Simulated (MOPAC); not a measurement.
# C3H2BrF (SMILES FC1=CC1Br): PM3(6 orbitals) (COSMO ε = 10, active occupied 3, ci CISDT, root 1, solvent radius 0.5 angstrom), part 2 of 2

MOPAC 23.2.5. The steps go on from the part before.

### 3 The distorted shape

mol.mop reads:

```
EPS=10 C.I.=(6,3) MECI CISDT RSOLV=0.5 GEO-OK NSPA=12 1SCF PM3 AUX(PRECISION=6) T=10M THREADS=1

FC1=CC1Br
F     0.000000  0    0.000000  0    0.000000  0   0   0   0
C     1.176000  1    0.000000  0    0.000000  0   1   0   0
C     1.301148  1  150.197660  1    0.000000  0   2   1   0
C     1.470655  1  144.360200  1 -179.760690  1   2   1   3
Br    1.968270  1  120.074380  1   73.870880  1   4   2   1
H     1.061290  1  151.927530  1   -4.297920  1   3   2   1
H     1.081496  1  123.632130  1  -71.969270  1   4   2   1
```

Launch:

```
$ mopac mol.mop
```

mol.out:

```text
MOPAC v23.2.5
PM3 CALCULATION RESULTS

 *  PM3        - The PM3 Hamiltonian to be used
 *  GEO-OK     - OVERRIDE INTERATOMIC DISTANCE AND OTHER SAFETY CHECKS
 *  CISDT      - C.I. USES 1, 2 AND 3 ELECTRON EXCITATIONS
 *  C.I.=(N,M) - 3 DOUBLY FILLED LEVELS USED IN A C.I. INVOLVING 6 M.O.'S
 *  EPS=10     - USE COSMO IMPLICIT SOLVATION MODEL
 *  RSOLV=  0.500
 *  NSPA=   12
 *  1SCF       - DO 1 SCF AND THEN STOP
 *  THREADS=1  - MULTI-THREADING NOT USED
 *  AUX        - OUTPUT AUXILIARY INFORMATION
 *  MECI       - M.E.C.I. WORKING TO BE PRINTED
EPS=10 C.I.=(6,3) MECI CISDT RSOLV=0.5 GEO-OK NSPA=12 1SCF PM3 AUX(PRECISION=6) T=10M THREADS=1

 FC1=CC1Br
  ATOM    CHEMICAL      BOND LENGTH      BOND ANGLE     TWIST ANGLE
 NUMBER    SYMBOL       (ANGSTROMS)      (DEGREES)       (DEGREES)
   (I)                     NA:I           NB:NA:I       NC:NB:NA:I       NA    NB    NC
     1       F          0.00000000       0.0000000       0.0000000        0     0     0
     2       C          1.17600000  *    0.0000000       0.0000000        1     0     0
     3       C          1.30114800  *  150.1976600  *    0.0000000        2     1     0
     4       C          1.47065500  *  144.3602000  * -179.7606900  *     2     1     3
     5      Br          1.96827000  *  120.0743800  *   73.8708800  *     4     2     1
     6       H          1.06129000  *  151.9275300  *   -4.2979200  *     3     2     1
     7       H          1.08149600  *  123.6321300  *  -71.9692700  *     4     2     1

          CARTESIAN COORDINATES

    NO.       ATOM           X           Y           Z

     1         F          0.0000      0.0000      0.0000
     2         C          1.1760      0.0000      0.0000
     3         C          2.3051      0.6467      0.0000
     4         C          2.3712     -0.8569     -0.0036
     5        Br          2.8971     -1.8094     -1.6438
     6         H          2.8701      1.5443     -0.0374
     7         H          2.6956     -1.4360      0.8503

           Empirical Formula: C3 H2 F Br  =     7 atoms

      MOLECULAR POINT GROUP   :   C1

      RHF CALCULATION, NO. OF DOUBLY OCCUPIED LEVELS = 14

 -------------------------------------------------------------------------------
 EPS=10 C.I.=(6,3) MECI CISDT RSOLV=0.5 GEO-OK NSPA=12 1SCF PM3 AUX(PRECISION=6) T=10M THREADS=1

 FC1=CC1Br

     1SCF WAS SPECIFIED, SO BFGS WAS NOT USED
     SCF FIELD WAS ACHIEVED

                              PM3 CALCULATION

          FINAL HEAT OF FORMATION =         47.48327 KCAL/MOL =     198.67002 KJ/MOL
          VAN DER WAALS AREA      =        117.27 SQUARE ANGSTROMS

          DIELECTRIC ENERGY       =         -0.13500 EV
          COSMO AREA              =        117.27 SQUARE ANGSTROMS
          COSMO VOLUME            =        101.37 CUBIC ANGSTROMS

          IONIZATION POTENTIAL    =         10.248676 EV          STATE:   1 SINGLET A
          HOMO LUMO ENERGIES (EV) =        -10.249 -0.405
          NO. OF FILLED LEVELS    =         14
          MOLECULAR WEIGHT        =        136.9512         POINT GROUP:  C1

          MOLECULAR DIMENSIONS (Angstroms)

            Atom       Atom       Distance
           Br     5    F     1     3.79065
            H     6    H     7     2.98043
            F     1    H     6     1.93526

          SCF CALCULATIONS        =          2

          WALL-CLOCK TIME         =      0.059 SECONDS
          COMPUTATION TIME        =      0.059 SECONDS

  ATOM    CHEMICAL      BOND LENGTH      BOND ANGLE     TWIST ANGLE
 NUMBER    SYMBOL       (ANGSTROMS)      (DEGREES)       (DEGREES)
   (I)                     NA:I           NB:NA:I       NC:NB:NA:I       NA    NB    NC
     1       F          0.00000000       0.0000000       0.0000000        0     0     0
     2       C          1.17600000  *    0.0000000       0.0000000        1     0     0
     3       C          1.30114800  *  150.1976600  *    0.0000000        2     1     0
     4       C          1.47065500  *  144.3602000  * -179.7606900  *     2     1     3
     5      Br          1.96827000  *  120.0743800  *   73.8708800  *     4     2     1
     6       H          1.06129000  *  151.9275300  *   -4.2979200  *     3     2     1
     7       H          1.08149600  *  123.6321300  *  -71.9692700  *     4     2     1

                             CARTESIAN COORDINATES

   1    F        0.000000000     0.000000000     0.000000000
   2    C        1.176000000     0.000000000     0.000000000
   3    C        2.305064874     0.646682788     0.000000000
   4    C        2.371195728    -0.856925021    -0.003579180
   5   Br        2.897080212    -1.809366050    -1.643819525
   6    H        2.870126116     1.544258055    -0.037428569
   7    H        2.695591606    -1.436037088     0.850253430

           Empirical Formula: C3 H2 F Br  =     7 atoms

      MOLECULAR POINT GROUP   :   C1

                  EIGENVALUES
 -37.99340 -29.22464 -22.89808 -20.41655 -19.90169 -19.73934 -18.92072 -18.66058
 -14.90055 -13.80830 -12.86647 -11.27884 -11.13894 -10.24868  -0.40489   0.33091
   1.39401   2.26044   2.85894   3.70797   4.29382   5.50759

              NET ATOMIC CHARGES AND DIPOLE CONTRIBUTIONS

  ATOM NO.   TYPE          CHARGE      No. of ELECS.   s-Pop       p-Pop
    1          F           0.039325        6.9607     1.62063     5.34005
    2          C           0.031083        3.9689     1.15438     2.81454
    3          C          -0.193976        4.1940     1.22630     2.96767
    4          C          -0.007192        4.0072     1.21610     2.79110
    5         Br          -0.190520        7.1905     1.97091     5.21961
    6          H           0.190558        0.8094     0.80944
    7          H           0.130722        0.8693     0.86928
 DIPOLE           X         Y         Z       TOTAL
[... 640 lines left out ...]
            206        0   1   1   0   0   1
         14.0996       1   1   0   0   0   1

            207        0   1   1   0   0   1
         12.1529       1   0   1   1   0   0

            208        0   1   1   0   0   1
         19.1255       1   0   1   0   1   0

            209        0   1   1   0   0   1
         20.0847       1   0   1   0   0   1

            210        0   1   1   0   0   1
         18.0354       1   0   0   1   1   0

            211        0   1   1   0   0   1
         19.0974       1   0   0   1   0   1

            212        0   1   1   0   0   1
         26.4308       1   0   0   0   1   1

            213        0   1   1   0   0   1
         13.4694       0   1   1   1   0   0

            214        0   1   1   0   0   1
         20.8932       0   1   1   0   1   0

            215        0   1   1   0   0   1
         21.8761       0   1   1   0   0   1

            216        0   1   1   0   0   1
         19.4597       0   1   0   1   1   0

            217        0   1   1   0   0   1
         20.5455       0   1   0   1   0   1

            218        0   1   1   0   0   1
         28.3300       0   1   0   0   1   1

            219        0   1   1   0   0   1
         26.1051       0   0   1   1   1   0

            220        0   1   1   0   0   1
         27.1843       0   0   1   1   0   1

            221        0   1   1   0   0   1
         37.6946       0   0   1   0   1   1

            222        0   1   0   1   1   0
          8.2455       1   1   1   0   0   0

            223        0   1   0   1   1   0
         11.7645       1   1   0   1   0   0

            224        0   1   0   1   1   0
         13.1544       1   1   0   0   1   0

            225        0   1   0   1   1   0
         13.5858       1   1   0   0   0   1

            226        0   1   0   1   1   0
         13.5361       1   0   1   1   0   0

            227        0   1   0   1   1   0
         17.6518       1   0   1   0   1   0

            228        0   1   0   1   1   0
         18.0766       1   0   1   0   0   1

            229        0   1   0   1   1   0
         14.4444       0   1   1   1   0   0

            230        0   1   0   1   1   0
         19.0112       0   1   1   0   1   0

            231        0   1   0   1   1   0
         19.4597       0   1   1   0   0   1

            232        0   1   0   1   0   1
          8.8909       1   1   1   0   0   0

            233        0   1   0   1   0   1
         13.6037       1   1   0   1   0   0

            234        0   1   0   1   0   1
         13.4195       1   1   0   0   1   0

            235        0   1   0   1   0   1
         15.5790       1   1   0   0   0   1

            236        0   1   0   1   0   1
         14.3470       1   0   1   1   0   0

            237        0   1   0   1   0   1
         16.8886       1   0   1   0   1   0

            238        0   1   0   1   0   1
         19.0415       1   0   1   0   0   1

            239        0   1   0   1   0   1
         15.3761       0   1   1   1   0   0

            240        0   1   0   1   0   1
         18.3689       0   1   1   0   1   0

            241        0   1   0   1   0   1
         20.5455       0   1   1   0   0   1

            242        0   1   0   0   1   1
         12.6324       1   1   1   0   0   0

            243        0   1   0   0   1   1
         12.9141       1   1   0   1   0   0

            244        0   1   0   0   1   1
         18.7476       1   1   0   0   1   0

            245        0   1   0   0   1   1
         19.3331       1   1   0   0   0   1

            246        0   1   0   0   1   1
         17.2273       1   0   1   1   0   0

            247        0   1   0   0   1   1
         25.7867       1   0   1   0   1   0

            248        0   1   0   0   1   1
         26.3655       1   0   1   0   0   1

            249        0   1   0   0   1   1
         18.7170       0   1   1   1   0   0

            250        0   1   0   0   1   1
         27.7274       0   1   1   0   1   0

            251        0   1   0   0   1   1
         28.3300       0   1   1   0   0   1

            252        0   0   1   1   1   0
         11.3039       1   1   1   0   0   0

            253        0   0   1   1   1   0
         12.3004       1   1   0   1   0   0

            254        0   0   1   1   1   0
         17.2602       1   1   0   0   1   0

            255        0   0   1   1   1   0
         16.6633       1   1   0   0   0   1

            256        0   0   1   1   1   0
         17.5202       1   0   1   1   0   0

            257        0   0   1   1   1   0
         25.2059       1   0   1   0   1   0

            258        0   0   1   1   1   0
         24.6024       1   0   1   0   0   1

            259        0   0   1   1   1   0
         18.5480       0   1   1   1   0   0

            260        0   0   1   1   1   0
         26.6848       0   1   1   0   1   0

            261        0   0   1   1   1   0
         26.1051       0   1   1   0   0   1

            262        0   0   1   1   0   1
         11.9427       1   1   1   0   0   0

            263        0   0   1   1   0   1
         14.1329       1   1   0   1   0   0

            264        0   0   1   1   0   1
         17.5187       1   1   0   0   1   0

            265        0   0   1   1   0   1
         18.6499       1   1   0   0   0   1

            266        0   0   1   1   0   1
         18.3245       1   0   1   1   0   0

            267        0   0   1   1   0   1
         24.4361       1   0   1   0   1   0

            268        0   0   1   1   0   1
         25.5608       1   0   1   0   0   1

            269        0   0   1   1   0   1
         19.4732       0   1   1   1   0   0

            270        0   0   1   1   0   1
         26.0359       0   1   1   0   1   0

            271        0   0   1   1   0   1
         27.1843       0   1   1   0   0   1

            272        0   0   1   0   1   1
         18.4100       1   1   1   0   0   0

            273        0   0   1   0   1   1
         16.1692       1   1   0   1   0   0

            274        0   0   1   0   1   1
         25.5726       1   1   0   0   1   0

            275        0   0   1   0   1   1
         25.1298       1   1   0   0   0   1

            276        0   0   1   0   1   1
         23.9307       1   0   1   1   0   0

            277        0   0   1   0   1   1
         36.0600       1   0   1   0   1   0

            278        0   0   1   0   1   1
         35.6106       1   0   1   0   0   1

            279        0   0   1   0   1   1
         25.5399       0   1   1   1   0   0

            280        0   0   1   0   1   1
         38.1202       0   1   1   0   1   0

            281        0   0   1   0   1   1
         37.6946       0   1   1   0   0   1

            282        0   0   0   1   1   1
         17.3237       1   1   1   0   0   0

  STATE       ENERGY (EV)        Q.N.  SPIN   SYMMETRY              POLARIZATION
         ABSOLUTE     RELATIVE                                X           Y           Z

    1+   -0.204319    0.000000     1+  SINGLET     A
    2     2.812304    3.016623     1   TRIPLET     A
    3     3.138394    3.342713     2   TRIPLET     A
[... 276 lines of this table left out ...]
  282    33.025145   33.229464   120   SINGLET     A
           The "+" symbol indicates the root used.

 *                    *
 * JOB ENDED NORMALLY *
 *                    *

 TOTAL JOB TIME:             0.34 SECONDS

 == MOPAC DONE ==
```

It took 0.37 s on 1 thread of Arm Neoverse N1, shared host.

The roots found:

| excited state | energy (eV) | label |
| --- | --- | --- |
| 1 | 3.017 | triplet |
| 2 | 3.343 | triplet |
| 3 | 3.415 | triplet |
| 4 | 3.615 | triplet |
| 5 | 3.596 | singlet |
| 6 | 3.631 | singlet |
| 7 | 4.097 | singlet |
| 8 | 4.472 | triplet |
| 9 | 4.934 | singlet |
| 10 | 5.035 | triplet |
| 11 | 5.170 | singlet |
| 12 | 5.224 | singlet |
| 13 | 5.270 | singlet |
| 14 | 5.948 | triplet |
| 15 | 6.192 | quintet |
| 16 | 6.320 | singlet |
| 17 | 6.326 | singlet |
| 18 | 6.342 | quintet |
| 19 | 6.574 | triplet |
| 20 | 6.645 | triplet |

### 4 Results

The summary covers parts 1 to 2.

At PM3(6 orbitals) (COSMO ε = 10, active occupied 3, ci CISDT, root 1, solvent radius 0.5 angstrom):

| quantity | value |
| --- | --- |
| first shape: dipole moment | 2.65 D |
| first shape: HOMO energy | -10.50 eV |
| first shape: LUMO energy | -0.48 eV |
| first shape: HOMO–LUMO gap | 10.02 eV |
| first shape: heat of formation | 29.7 kcal/mol |
| first shape: lowest excitation energy within this active space | 3.11 eV |
| distorted shape: dipole moment | 2.68 D |
| distorted shape: HOMO energy | -10.25 eV |
| distorted shape: LUMO energy | -0.41 eV |
| distorted shape: HOMO–LUMO gap | 9.84 eV |
| distorted shape: heat of formation | 47.5 kcal/mol |
| distorted shape: lowest excitation energy within this active space | 3.02 eV |
| energy change with the F1–C2 bond shortened from 1.306 to 1.176 Å | 0.772 eV |

With the F1–C2 bond shortened from 1.306 to 1.176 Å the energy rises by 0.77 eV (17.8 kcal/mol). The first shape isn't relaxed at this level, so the change isn't measured from a minimum.
